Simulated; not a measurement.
# AcAs (WC type): a single-point run

Aim: a sound single-point run of AcAs (WC type). The structure is shown as the input types it.

Method: DFT PBE, scalar-relativistic, plane waves, PAW.

### Step 1. Starting point

Symmetry: P-6m2, No. 187, hexagonal system. Conventional cell: a = 4.386 Å, b = 4.386 Å, c = 4.017 Å, α = 90.00°, β = 90.00°, γ = 120.00°. Ac (site symmetry -6m2) is surrounded by 6 As at 3.23 Å. As (site symmetry -6m2) is surrounded by 6 Ac at 3.23 Å.

Structure file:

```xyz
2
Lattice="4.3862 0.0000 0.0000 -2.1931 3.7986 0.0000 0.0000 0.0000 4.0170" Properties=species:S:1:pos:R:3 pbc="T T T"
Ac    0.0000    0.0000    0.0000
As    2.1931    1.2662    2.0085
```

### Step 2. The calculation

Input file input.yaml:

```yaml
crystal:
  lattice:
    - [4.386196822186, 0.0, 0.0]
    - [-2.193098411093, 3.798557874012, 0.0]
    - [0.0, 0.0, 4.0169588124]
  atoms:
    - { symbol: Ac, position: [-3.700743415525e-17, 0.0, 0.0] }
    - { symbol: As, position: [0.6666666666667, 0.3333333333333, 0.5] }
basis:
  ecutwfc: 600
  ecutrho_ratio: 5
kpoints:
  mp_grid: { grid: [10, 10, 8] }
hamiltonian:
  xc: pbe
scf:
  occupations: { method: fixed }
  max_iter: 50
output:
  forces: true
  stress: true
```

Launch:

```sh
$ dft run input.yaml --threads 2 --pin off --max-ram 3072MiB --backend cpu --events-out ev --progress --plain --runs-dir out
```

Q: Will this input give a usable result? If not, why, and what should change?

This run ends as converged, with warnings (metallic iterate). That alone doesn't make the input a sound one.

Fixed occupations are right only where a gap separates filled from empty bands at every k-point. This system has one (0.14 eV on the mesh), so they are sound here.

No remedy is needed; a run with other occupations serves as a check.

Time and hardware: the run behind this (2 atoms in its input) took 6 s of wall time on 2 threads of Intel Xeon Platinum 8488C (Sapphire Rapids), with a peak memory of 0.55 GiB. The host was shared, so the time is rough. The program was a development build.
